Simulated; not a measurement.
# WSe2F: the cost of one run

Method: DFT PBE+D3(BJ), scalar-relativistic, plane waves, PAW.

2 further runs of the same task are left out: 2 set aside as unsound or not needed.

## (1) The structure to begin with

It takes space group P-6m2 (No. 187, hexagonal). Conventional cell: a = 3.637 Å, b = 3.637 Å, c = 32.000 Å, α = 90.00°, β = 90.00°, γ = 120.00°. Around W (site symmetry -6m2) lie 6 Se at 2.71 Å. Se (site symmetry 3m) is surrounded by 3 W at 2.71 Å.

Coordinates:

```xyz
3
Lattice="3.6365 0.0000 0.0000 -1.8183 3.1493 0.0000 0.0000 0.0000 32.0000" Properties=species:S:1:pos:R:3 pbc="T T T"
W     0.0000    0.0000   16.0000
Se    0.0000    2.0995   17.7070
Se    0.0000    2.0995   14.2930
```

## (8) The grid

Atoms count from 1 in the order of the input.

F is moved over the surface cell; relaxed at each place: the height of the adsorbate's atoms; substrate rigid; the origin of the map has the adsorbate above Se2.

First coordinate, position of F4 along the first surface vector, from above Se2: 6 values from 0.000 to 0.833, periodic. Second coordinate, position of F4 along the second surface vector, from above Se2: 6 values from 0.000 to 0.833, periodic.

Relaxed at each point: the height of the adsorbate's atoms; substrate rigid. Points are written as (first, second).

The two vectors of the plane (Å): (3.286, 0.000, 0.000); (-1.643, 2.845, 0.000).

(The set-up runs are not shown.)

## (9) Point (0/6, 0/6) of the map's two axes

The input, input.yaml:

```yaml
crystal:
  lattice:
    - [3.2857532504, 0.0, 0.0]
    - [-1.6428766252, 2.8455457854, 0.0]
    - [0.0, 0.0, 18.868709536]
  atoms:
    - { symbol: W, position: [0.0, 0.0, 0.3012582687] }
    - { symbol: Se, position: [0.3333333333, 0.6666666667, 0.3905253574] }
    - { symbol: Se, position: [0.3333333333, 0.6666666667, 0.21199118] }
    - { symbol: F, position: [0.3333333333, 0.6666666667, 0.4848614326], spin: 1.0 }
basis:
  ecutwfc: 420
kpoints:
  mp_grid: { grid: [9, 9, 1] }
hamiltonian:
  xc: pbe
  pseudopotentials: { kind: paw, paw: { folder: soft_1 } }
  dispersion: d3bj
scf:
  occupations: { method: gaussian, width: 0.05 }
output:
  forces: true
  eigenvalues: true
  populations: true
magnetization:
  spin_polarized: true
relax:
  adjacent_minimum: "off"
  f_tol: 0.025
  max_steps: 16
  constraints: [{ sites: [0, 1, 2] }, { sites: [3], fix: xy }]
efield:
  axis: 3
  dipole_correction: true
  ramp_width: 0.04
```

On the command line:

```
dft run input.yaml --threads 1 --pin off --max-ram 3072MiB --backend cpu --events-out ev --progress --plain --runs-dir out
```

What time and memory should one allow on 1 thread of Arm Neoverse V2, shared host?

About 65 s, with a peak of 0.46 GiB.
